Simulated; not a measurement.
# CO on a two-dimensional sheet of AlN of the honeycomb type: a probe moved over the surface at fixed height, part 2 of 4

A grid of calculations on CO on a two-dimensional sheet of AlN of the honeycomb type (8 atoms of substrate and one adsorbate in a 2 × 2 cell), to see where the energy is lowest and how it rises around there.

DFT PBE+D3(BJ), scalar-relativistic, plane waves, PAW. Earlier steps stand in the parts before.

## (6) The run at (2/6, 4/6) of the map's two axes

Input file input.yaml:

```yaml
crystal:
  lattice:
    - [6.242170092, 0.0, 0.0]
    - [-3.121085046, 5.4058778744, 0.0]
    - [0.0, 0.0, 18.55]
  atoms:
    - { symbol: Al, position: [0.1666666667, 0.3333333333, 0.2156334232] }
    - { symbol: Al, position: [0.1666666667, 0.8333333333, 0.2156334232] }
    - { symbol: Al, position: [0.6666666667, 0.3333333333, 0.2156334232] }
    - { symbol: Al, position: [0.6666666667, 0.8333333333, 0.2156334232] }
    - { symbol: "N", position: [0.3333333333, 0.1666666667, 0.2156334232] }
    - { symbol: "N", position: [0.3333333333, 0.6666666667, 0.2156334232] }
    - { symbol: "N", position: [0.8333333333, 0.1666666667, 0.2156334232] }
    - { symbol: "N", position: [0.8333333333, 0.6666666667, 0.2156334232] }
    - { symbol: O, position: [0.3333333333, 0.6666666667, 0.3989218329] }
    - { symbol: C, position: [0.3333333333, 0.6666666667, 0.460916442] }
basis:
  ecutwfc: 420
kpoints:
  mp_grid: { grid: [6, 6, 1] }
hamiltonian:
  xc: pbe
  pseudopotentials: { kind: paw, paw: { folder: soft_1 } }
  dispersion: d3bj
scf:
  occupations: { method: gaussian, width: 0.05 }
output:
  forces: true
  eigenvalues: true
efield:
  axis: 3
  dipole_correction: true
  ramp_width: 0.04
```

On the command line:

```
dft run input.yaml --threads 1 --pin off --max-ram 3072MiB --backend cpu --events-out ev --progress --plain --runs-dir out
```

The program printed:

```text
[... 41 lines left out ...]
SCF 1 converged in 10 iterations: F = -4510.376548 eV  dr2 = 7.10e-9
SCF converged after 10 iterations
Free energy (F): -4510.376548 eV
Harris-Foulkes:  -4510.376548 eV  (|F-HF|=1.38e-8)
Internal energy: -4510.376548 eV  (E = F + TS)
E sigma→0 (E₀):  -4510.376548 eV
Fermi energy:    -1.878819 eV
Dipole field:    D = -0.006917 V/Å  (p = -0.023928 e·Å, saw-weighted, corrected)
Work function:   Φ+ = 3.9799 eV   Φ− = 3.8516 eV
Levels:          The Fermi level and band energies are counted from a zero that moves with the ramp; work functions are not
--- Per-component energies (eV) ---
  E_band       = -390.578476
  E_kinetic    = 855.882358
  E_local      = -9665.555221  (includes V_loc(G=0)·N_el)
  E_nonlocal   = 259.605031
  E_hartree    = 4433.715141
  E_xc         = -503.074802
  E_vxc        = -560.665937  (∫ρ·V_xc dr)
  E_paw        = -2653.710243  (= ΣΔE_a)
  E_vpaw       = -146.887871  (= ΣTr[D̂ρ^β])
  E_aug_tail   = 0.004235  (compensation charges beyond the density's cutoff)
  E_efield     = 0.000083  (sawtooth field / dipole correction)
  E_vefield    = -0.393760  (∫n·V_field dr)
  E_ewald      = 2763.586561
  E_disp       = -0.829692  (pairwise vdW)
  E_smearing   = -0.000000  (= −TS)
  E_closure    = -0.000000  (closes the sum)
  Σ components = -4510.376548   (vs F -4510.376548, Δ=0.00e0)
--- Forces (eV/Å), atoms counted from 1 ---
  atom   1  Al     0.00000000     0.04833209    -0.00826968
  atom   2  Al     0.04185682    -0.02416604    -0.00826968
  atom   3  Al     0.00000000    -0.00000000    -0.00621331
  atom   4  Al    -0.04185682    -0.02416604    -0.00826968
  atom   5  N     -0.00125847    -0.00072658     0.02166694
  atom   6  N     -0.00000000     0.00000000    -0.06889338
  atom   7  N      0.00125847    -0.00072658     0.02166694
  atom   8  N      0.00000000     0.00145316     0.02166694
  atom   9  O      0.00000000     0.00000000     1.57544737
  atom  10  C     -0.00000000    -0.00000000    -1.54058574
  max |Σ_I F_I| component: 5.33e-5 eV/Å
--- Band table (eV; the first three rows and the last of 7) ---
  k-point 0: bands = ["-27.1500", "-17.0355", "-15.6572", "-15.6572", "-15.6275", "-12.2585", "-9.7845", "-9.7845", "-8.1910", "-8.1755", "-8.1755", "-7.2012", "-5.5985", "-4.7994", "-4.7888", "-4.7888", "-4.0588", "-4.0588", "-3.6575", "-3.6575", "-3.6116", "-0.4090", "-0.2864", "-0.2864", "1.3515", "1.7888", "1.9608", "1.9896", "1.9896", "2.6262", "2.7981"]
  k-point 1: bands = ["-27.1500", "-16.9608", "-15.7684", "-15.6634", "-15.6421", "-12.2583", "-9.7858", "-9.7848", "-8.0538", "-8.0424", "-7.9360", "-7.1978", "-5.5044", "-5.0462", "-5.0385", "-4.7486", "-4.4413", "-4.1144", "-3.8395", "-3.6723", "-3.6393", "-0.3193", "-0.2911", "-0.1520", "1.4832", "1.9391", "2.0899", "2.1109", "2.1709", "2.6114", "2.8050"]
  k-point 2: bands = ["-27.1500", "-16.7472", "-16.0671", "-15.6757", "-15.6555", "-12.2580", "-9.7886", "-9.7854", "-7.7190", "-7.7054", "-7.2739", "-7.1898", "-5.5968", "-5.5869", "-5.3225", "-5.2303", "-4.6262", "-4.2952", "-4.2609", "-3.7014", "-3.6700", "-0.3790", "-0.3008", "0.4350", "1.7945", "2.0098", "2.3517", "2.3699", "2.3802", "2.4668", "3.2561"]
  k-point 6: bands = ["-27.1500", "-16.2657", "-16.2657", "-16.2378", "-15.4545", "-12.2578", "-9.7881", "-9.7881", "-7.1870", "-7.1748", "-6.9560", "-6.6074", "-6.6026", "-6.6014", "-4.8857", "-4.8708", "-4.8697", "-4.5877", "-4.5872", "-4.5306", "-3.3491", "-0.3652", "-0.3642", "1.5702", "1.5708", "1.7905", "2.3643", "2.3658", "2.6314", "2.6893", "3.4181"]
```

It took 30 s on 1 thread of Arm Neoverse N1, shared host; peak memory 0.61 GiB.

Read from this run: gap on the mesh 2.94 eV; ionisation potential 5.45 eV (top face), 5.32 eV (bottom face); electron affinity 2.51 eV (top face), 2.38 eV (bottom face); dipole along +c -0.024 e·Å per cell.

## (7) Point (4/6, 2/6) of the map's two axes

input.yaml: that of step 6 with these lines changed.

```diff
@@ -14,4 +14,4 @@
     - { symbol: "N", position: [0.8333333333, 0.6666666667, 0.2156334232] }
-    - { symbol: O, position: [0.3333333333, 0.6666666667, 0.3989218329] }
-    - { symbol: C, position: [0.3333333333, 0.6666666667, 0.460916442] }
+    - { symbol: O, position: [0.5, 0.5, 0.3989218329] }
+    - { symbol: C, position: [0.5, 0.5, 0.460916442] }
 basis:
```

On the command line:

```
dft run input.yaml --threads 1 --pin off --max-ram 3072MiB --backend cpu --events-out ev --progress --plain --runs-dir out
```

The program printed:

```text
[... 42 lines left out ...]
SCF 1 converged in 11 iterations: F = -4510.395516 eV  dr2 = 3.31e-9
SCF converged after 11 iterations
Free energy (F): -4510.395516 eV
Harris-Foulkes:  -4510.395516 eV  (|F-HF|=3.74e-9)
Internal energy: -4510.395516 eV  (E = F + TS)
E sigma→0 (E₀):  -4510.395516 eV
Fermi energy:    -1.883753 eV
Dipole field:    D = -0.007546 V/Å  (p = -0.026102 e·Å, saw-weighted, corrected)
Work function:   Φ+ = 3.9888 eV   Φ− = 3.8488 eV
Levels:          The Fermi level and band energies are counted from a zero that moves with the ramp; work functions are not
--- Per-component energies (eV) ---
  E_band       = -390.781648
  E_kinetic    = 855.811669
  E_local      = -9664.405782  (includes V_loc(G=0)·N_el)
  E_nonlocal   = 259.601038
  E_hartree    = 4433.079317
  E_xc         = -503.051400
  E_vxc        = -560.634490  (∫ρ·V_xc dr)
  E_paw        = -2653.710048  (= ΣΔE_a)
  E_vpaw       = -146.887824  (= ΣTr[D̂ρ^β])
  E_aug_tail   = 0.004245  (compensation charges beyond the density's cutoff)
  E_efield     = 0.000098  (sawtooth field / dipole correction)
  E_vefield    = -0.429523  (∫n·V_field dr)
  E_ewald      = 2763.105106
  E_disp       = -0.829762  (pairwise vdW)
  E_smearing   = -0.000000  (= −TS)
  E_closure    = -0.000000  (closes the sum)
  Σ components = -4510.395516   (vs F -4510.395516, Δ=0.00e0)
--- Forces (eV/Å), atoms counted from 1 ---
  atom   1  Al     0.01862172     0.01075125     0.00878730
  atom   2  Al     0.00000000    -0.00000000    -0.01862157
  atom   3  Al    -0.01862172     0.01075125     0.00878730
  atom   4  Al     0.00000000    -0.02150251     0.00878730
  atom   5  N      0.00000000    -0.00929158    -0.00119165
  atom   6  N     -0.00804674     0.00464579    -0.00119165
  atom   7  N     -0.00000000     0.00000000     0.01911346
  atom   8  N      0.00804674     0.00464579    -0.00119165
  atom   9  O      0.00000000     0.00000000     1.52665383
  atom  10  C     -0.00000000    -0.00000000    -1.54997354
  max |Σ_I F_I| component: 4.09e-5 eV/Å
--- Band table (eV; the first three rows and the last of 7) ---
  k-point 0: bands = ["-27.1512", "-17.0402", "-15.6587", "-15.6492", "-15.6492", "-12.2758", "-9.7834", "-9.7834", "-8.1875", "-8.1875", "-8.1807", "-7.1981", "-5.6041", "-4.7982", "-4.7982", "-4.7953", "-4.0641", "-4.0641", "-3.6567", "-3.6483", "-3.6483", "-0.4097", "-0.2783", "-0.2783", "1.3470", "1.7880", "1.9629", "1.9629", "2.0246", "2.6344", "2.8073"]
  k-point 1: bands = ["-27.1512", "-16.9656", "-15.7721", "-15.6616", "-15.6555", "-12.2755", "-9.7848", "-9.7837", "-8.0547", "-8.0502", "-7.9410", "-7.1945", "-5.5100", "-5.0481", "-5.0462", "-4.7536", "-4.4464", "-4.1197", "-3.8456", "-3.6682", "-3.6633", "-0.3133", "-0.2835", "-0.1530", "1.4819", "1.9392", "2.0868", "2.1049", "2.1904", "2.6121", "2.8099"]
  k-point 2: bands = ["-27.1512", "-16.7519", "-16.0718", "-15.6740", "-15.6678", "-12.2750", "-9.7877", "-9.7844", "-7.7194", "-7.7146", "-7.2821", "-7.1828", "-5.5976", "-5.5950", "-5.3275", "-5.2359", "-4.6311", "-4.3021", "-4.2663", "-3.6966", "-3.6926", "-0.3757", "-0.2942", "0.4336", "1.7985", "2.0026", "2.3530", "2.3624", "2.3813", "2.4983", "3.2573"]
  k-point 6: bands = ["-27.1512", "-16.2674", "-16.2583", "-16.2582", "-15.4599", "-12.2746", "-9.7873", "-9.7872", "-7.1888", "-7.1792", "-6.9580", "-6.6102", "-6.6081", "-6.6043", "-4.8825", "-4.8820", "-4.8768", "-4.5885", "-4.5798", "-4.5575", "-3.3584", "-0.3621", "-0.3597", "1.5709", "1.5754", "1.7762", "2.3614", "2.3748", "2.6688", "2.6873", "3.4125"]
```

It took 33 s on 1 thread of Arm Neoverse N1, shared host; peak memory 0.62 GiB.

This gives gap on the mesh 2.95 eV; ionisation potential 5.46 eV (top face), 5.32 eV (bottom face); electron affinity 2.51 eV (top face), 2.37 eV (bottom face); dipole along +c -0.026 e·Å per cell.

## (8) The run at (0/6, 1/6) of the map's two axes

input.yaml: that of step 7 with these lines changed.

```diff
@@ -14,4 +14,4 @@
     - { symbol: "N", position: [0.8333333333, 0.6666666667, 0.2156334232] }
-    - { symbol: O, position: [0.5, 0.5, 0.3989218329] }
-    - { symbol: C, position: [0.5, 0.5, 0.460916442] }
+    - { symbol: O, position: [0.1666666667, 0.4166666667, 0.3989218329] }
+    - { symbol: C, position: [0.1666666667, 0.4166666667, 0.460916442] }
 basis:
```

On the command line:

```
dft run input.yaml --threads 1 --pin off --max-ram 3072MiB --backend cpu --events-out ev --progress --plain --runs-dir out
```

The program printed, shortened:

```text
[...]
SCF converged after 10 iterations
Free energy (F): -4510.396392 eV
[...]
E sigma→0 (E₀):  -4510.396392 eV
Fermi energy:    -1.883895 eV
Dipole field:    D = -0.006107 V/Å  (p = -0.021127 e·Å, saw-weighted, corrected)
Work function:   Φ+ = 3.9749 eV   Φ− = 3.8616 eV
Levels:          The Fermi level and band energies are counted from a zero that moves with the ramp; work functions are not
[...]
  atom   2  Al     0.02396412    -0.00697284    -0.01043567
  atom   3  Al     0.00707054    -0.01048325    -0.00783819
  atom   4  Al    -0.02469552     0.00140052    -0.01546140
  atom   5  N      0.00048198    -0.00073272     0.01217491
  atom   6  N      0.00331885     0.01532257    -0.01891502
  atom   7  N     -0.00385737    -0.00501411     0.00200453
  atom   8  N      0.00030812     0.00009336     0.02089624
[...]
--- Band table (eV; the first three rows and the last of 20) ---
[...]
```

It took 82 s on 1 thread of Arm Neoverse N1, shared host; peak memory 0.76 GiB.

This gives gap on the mesh 2.92 eV; ionisation potential 5.44 eV (top face), 5.32 eV (bottom face); electron affinity 2.51 eV (top face), 2.40 eV (bottom face); dipole along +c -0.021 e·Å per cell.

## (9) Point (0/6, 3/6) of the map's two axes

input.yaml: that of step 8 with these lines changed.

```diff
@@ -14,4 +14,4 @@
     - { symbol: "N", position: [0.8333333333, 0.6666666667, 0.2156334232] }
-    - { symbol: O, position: [0.1666666667, 0.4166666667, 0.3989218329] }
-    - { symbol: C, position: [0.1666666667, 0.4166666667, 0.460916442] }
+    - { symbol: O, position: [0.1666666667, 0.5833333333, 0.3989218329] }
+    - { symbol: C, position: [0.1666666667, 0.5833333333, 0.460916442] }
 basis:
```

On the command line:

```
dft run input.yaml --threads 1 --pin off --max-ram 3072MiB --backend cpu --events-out ev --progress --plain --runs-dir out
```

The program printed:

```text
Warning: RAYON_NUM_THREADS=1 ignored (pool sized by the plan → 1); use --threads N
[... 7 set-up lines as earlier in the session ...]
  parameter kappa = 0.804
  parameter beta = 0.06672455060314922
  exchange = pbe_x(kappa = kappa, mu = beta*pi^2/3)
  correlation = pbe_c(beta = beta)
Crystal: 10 atoms, lattice volume = 625.959 Å³
Basis set: ecut = 420 eV, 12301 PW (Γ), exchange–correlation on 90×90×250 points (8 copies of the dense FFT grid, shifted against one another)
Bands: 31, of which v1, the nominal top of the filled ones, is band 21 counted from 1 (20 counted from 0)
Symmetry: 2 space group operations
Space group: Cm (ITA 8), of the structure as read, at distance tolerance 8.6e-5 Å
k-points: 13 of 36 (time reversal used)
[... 10 set-up lines as earlier in the session ...]
Functional: x = pbe(κ = 0.804, μ = 0.2195149727645171), c = pbe(β = 0.06672455060314922)
SCF iter   1: F=—  HF=-4526.706848 eV  |F-HF|=—  |Δ(HF+E_count)|=         —  Δρ=8.05e-2  dr2=5.38e1  ethr=3.10e-3  p=-0.000 e·Å  D=-1.21e-6 V/Å  ΔV_dip=0.00 eV  dr2_dipole=3.74e-3  V_vac-E_F(+/−)=8.22/8.22 eV  ⟨swp⟩=8.6  Hψ=2324  notcnv=0
efield: sawtooth ramp at fractional position 0.8183 (placed from the atoms, in the widest stretch of the axis that holds none; the zero of the levels goes with the place), width 0.0400; the density the first Hamiltonian is built on has a dipole p = -0.000 e·Å; the dipole correction subtracts the counter field D = -1.21e-6 V/Å, which shifts the + side's vacuum level by +0.00 eV against the − side's; the planar-averaged density in the ramp window peaks in size at 1.6e-6 e/Å³
preconditioner: auto → Resta (q_TF=auto, 1.739 Å⁻¹)  ε∞=1.5  [insulator: Δε(μ)=4.895 eV  Ē_g=12.946 eV  σ=0.050 eV  W_gap=1.00  n_scr=52 (ndim 8)  ℏωp=9.4 eV  f_vac=0.627  D(μ)=0.00/eV (n_scr^D=0)  ε∞_Penn≈1.5  vacuum switching on, ρ_ref=1.2e-2 e/Å³]
SCF iter   2: F=—  HF=-4512.582294 eV  |F-HF|=—  |Δ(HF+E_count)|=    1.41e1  Δρ=4.44e-2  dr2=7.91e0  ethr=3.10e-3  p=0.058 e·Å  D=1.69e-2 V/Å  ΔV_dip=-0.31 eV  dr2_dipole=1.52e-2  V_vac-E_F(+/−)=3.81/4.13 eV  ⟨swp⟩=5.9  Hψ=1472  notcnv=0  defer=34
SCF iter   3: F=—  HF=-4510.635307 eV  |F-HF|=—  |Δ(HF+E_count)|=    1.95e0  Δρ=1.39e-2  dr2=9.84e-1  ethr=3.10e-3  p=-0.042 e·Å  D=-1.21e-2 V/Å  ΔV_dip=0.22 eV  dr2_dipole=2.13e-3  V_vac-E_F(+/−)=4.96/4.74 eV  ⟨swp⟩=3.2  Hψ=923  notcnv=0  defer=37
SCF iter   4: F=—  HF=-4510.626802 eV  |F-HF|=—  |Δ(HF+E_count)|=   8.51e-3  Δρ=1.42e-2  dr2=1.25e0  ethr=2.34e-3  p=0.055 e·Å  D=1.60e-2 V/Å  ΔV_dip=-0.30 eV  dr2_dipole=1.95e-2  V_vac-E_F(+/−)=3.80/4.10 eV  ⟨swp⟩=4.6  Hψ=963  notcnv=0  defer=39
SCF iter   5: F=—  HF=-4510.389692 eV  |F-HF|=—  |Δ(HF+E_count)|=   2.37e-1  Δρ=1.27e-3  dr2=9.79e-3  ethr=2.34e-3  p=-0.028 e·Å  D=-8.08e-3 V/Å  ΔV_dip=0.15 eV  dr2_dipole=2.63e-6  V_vac-E_F(+/−)=3.94/3.79 eV  ⟨swp⟩=2.6  Hψ=870  notcnv=0  defer=38
SCF iter   6: F=—  HF=-4510.387185 eV  |F-HF|=—  |Δ(HF+E_count)|=   2.51e-3  Δρ=3.82e-4  dr2=7.31e-4  ethr=2.33e-5  p=-0.026 e·Å  D=-7.43e-3 V/Å  ΔV_dip=0.14 eV  dr2_dipole=7.57e-7  V_vac-E_F(+/−)=4.01/3.87 eV  ⟨swp⟩=3.2  Hψ=757  notcnv=0  defer=38
SCF iter   7: F=—  HF=-4510.387782 eV  |F-HF|=—  |Δ(HF+E_count)|=   5.97e-4  Δρ=1.06e-4  dr2=5.37e-5  ethr=1.74e-6  p=-0.024 e·Å  D=-6.83e-3 V/Å  ΔV_dip=0.13 eV  dr2_dipole=6.83e-7  V_vac-E_F(+/−)=3.98/3.85 eV  ⟨swp⟩=2.0  Hψ=623  notcnv=0  defer=36
SCF iter   8: F=—  HF=-4510.387482 eV  |F-HF|=—  |Δ(HF+E_count)|=   3.01e-4  Δρ=5.49e-5  dr2=2.08e-5  ethr=1.28e-7  p=-0.024 e·Å  D=-7.01e-3 V/Å  ΔV_dip=0.13 eV  dr2_dipole=1.64e-8  V_vac-E_F(+/−)=3.98/3.85 eV  ⟨swp⟩=2.0  Hψ=642  notcnv=0  defer=36
SCF iter   9: F=—  HF=-4510.387478 eV  |F-HF|=—  |Δ(HF+E_count)|=   3.88e-6  Δρ=1.27e-5  dr2=7.84e-7  ethr=4.96e-8  p=-0.024 e·Å  D=-7.03e-3 V/Å  ΔV_dip=0.13 eV  dr2_dipole=8.89e-9  V_vac-E_F(+/−)=3.98/3.85 eV  ⟨swp⟩=2.0  Hψ=582  notcnv=0  defer=36
SCF iter  10: F=-4510.387478 eV  HF=-4510.387478 eV  |F-HF|=2.97e-8  |Δ(HF+E_count)|=   1.75e-7  Δρ=2.24e-6  dr2=6.09e-8  ethr=2.38e-10  p=-0.024 e·Å  D=-7.07e-3 V/Å  ΔV_dip=0.13 eV  dr2_dipole=6.39e-9  V_vac-E_F(+/−)=3.98/3.85 eV  ⟨swp⟩=19.2  Hψ=2961  notcnv=0
SCF 1 converged in 10 iterations: F = -4510.387478 eV  dr2 = 6.09e-8
SCF converged after 10 iterations
Free energy (F): -4510.387478 eV
Harris-Foulkes:  -4510.387478 eV  (|F-HF|=2.97e-8)
Internal energy: -4510.387478 eV  (E = F + TS)
E sigma→0 (E₀):  -4510.387478 eV
Fermi energy:    -1.881459 eV
Dipole field:    D = -0.007128 V/Å  (p = -0.024657 e·Å, saw-weighted, corrected)
Work function:   Φ+ = 3.9832 eV   Φ− = 3.8510 eV
Levels:          The Fermi level and band energies are counted from a zero that moves with the ramp; work functions are not
--- Per-component energies (eV) ---
  E_band       = -390.675579
  E_kinetic    = 855.842902
  E_local      = -9664.989104  (includes V_loc(G=0)·N_el)
  E_nonlocal   = 259.602960
  E_hartree    = 4433.403698
  E_xc         = -503.061907
  E_vxc        = -560.648774  (∫ρ·V_xc dr)
  E_paw        = -2653.710735  (= ΣΔE_a)
  E_vpaw       = -146.888614  (= ΣTr[D̂ρ^β])
  E_aug_tail   = 0.004253  (compensation charges beyond the density's cutoff)
  E_efield     = 0.000088  (sawtooth field / dipole correction)
  E_vefield    = -0.405757  (∫n·V_field dr)
  E_ewald      = 2763.350023
  E_disp       = -0.829656  (pairwise vdW)
  E_smearing   = -0.000000  (= −TS)
  E_closure    = -0.000000  (closes the sum)
  Σ components = -4510.387478   (vs F -4510.387478, Δ=0.00e0)
--- Forces (eV/Å), atoms counted from 1 ---
  atom   1  Al    -0.00736847     0.03616845     0.00601359
  atom   2  Al     0.02763856    -0.02446551     0.00601359
  atom   3  Al     0.00697015     0.00402422    -0.00269231
  atom   4  Al    -0.02962017    -0.01710121    -0.01853850
  atom   5  N     -0.00126162    -0.00072840     0.02051600
  atom   6  N      0.01779793     0.01027564    -0.04220460
  atom   7  N      0.00111625    -0.00129106     0.01506881
  atom   8  N     -0.00055997     0.00161223     0.01506881
  atom   9  O     -0.01939268    -0.01119637     1.54788742
  atom  10  C      0.00468099     0.00270257    -1.54644715
  max |Σ_I F_I| component: 6.86e-4 eV/Å
--- Band table (eV; the first three rows and the last of 13) ---
  k-point 0: bands = ["-27.1538", "-17.0365", "-15.6569", "-15.6543", "-15.6343", "-12.2741", "-9.7905", "-9.7829", "-8.1894", "-8.1788", "-8.1767", "-7.2025", "-5.6000", "-4.7985", "-4.7912", "-4.7906", "-4.0602", "-4.0600", "-3.6568", "-3.6541", "-3.6258", "-0.4078", "-0.2922", "-0.2766", "1.3476", "1.7885", "1.9576", "1.9869", "2.0078", "2.6293", "2.8010"]
  k-point 1: bands = ["-27.1538", "-16.9619", "-15.7688", "-15.6624", "-15.6463", "-12.2739", "-9.7915", "-9.7834", "-8.0536", "-8.0443", "-7.9373", "-7.1989", "-5.5059", "-5.0463", "-5.0405", "-4.7498", "-4.4426", "-4.1157", "-3.8409", "-3.6708", "-3.6492", "-0.3229", "-0.2847", "-0.1509", "1.4807", "1.9391", "2.0877", "2.1154", "2.1810", "2.6155", "2.8073"]
  k-point 2: bands = ["-27.1538", "-16.7482", "-16.0681", "-15.6747", "-15.6592", "-12.2735", "-9.7940", "-9.7845", "-7.7187", "-7.7080", "-7.2763", "-7.1893", "-5.5965", "-5.5890", "-5.3238", "-5.2318", "-4.6273", "-4.2972", "-4.2622", "-3.6996", "-3.6790", "-0.3827", "-0.2960", "0.4357", "1.7955", "2.0046", "2.3559", "2.3619", "2.3844", "2.4930", "3.2566"]
  k-point 12: bands = ["-27.1538", "-16.4341", "-16.4235", "-15.6789", "-15.6672", "-12.2731", "-9.7917", "-9.7884", "-7.4783", "-7.4683", "-7.1906", "-6.3466", "-6.3387", "-5.9349", "-5.9256", "-4.8204", "-4.7929", "-4.4564", "-4.4452", "-3.7125", "-3.6935", "-0.4026", "-0.3113", "1.1062", "1.2413", "2.1969", "2.3280", "2.5338", "2.5625", "3.0180", "3.0721"]
```

Run time: 54 s. Hardware: 1 thread of Arm Neoverse N1, shared host; peak memory 0.68 GiB.

This gives gap on the mesh 2.94 eV; ionisation potential 5.45 eV (top face), 5.32 eV (bottom face); electron affinity 2.51 eV (top face), 2.38 eV (bottom face); dipole along +c -0.025 e·Å per cell.

[end of part 2 of 4]
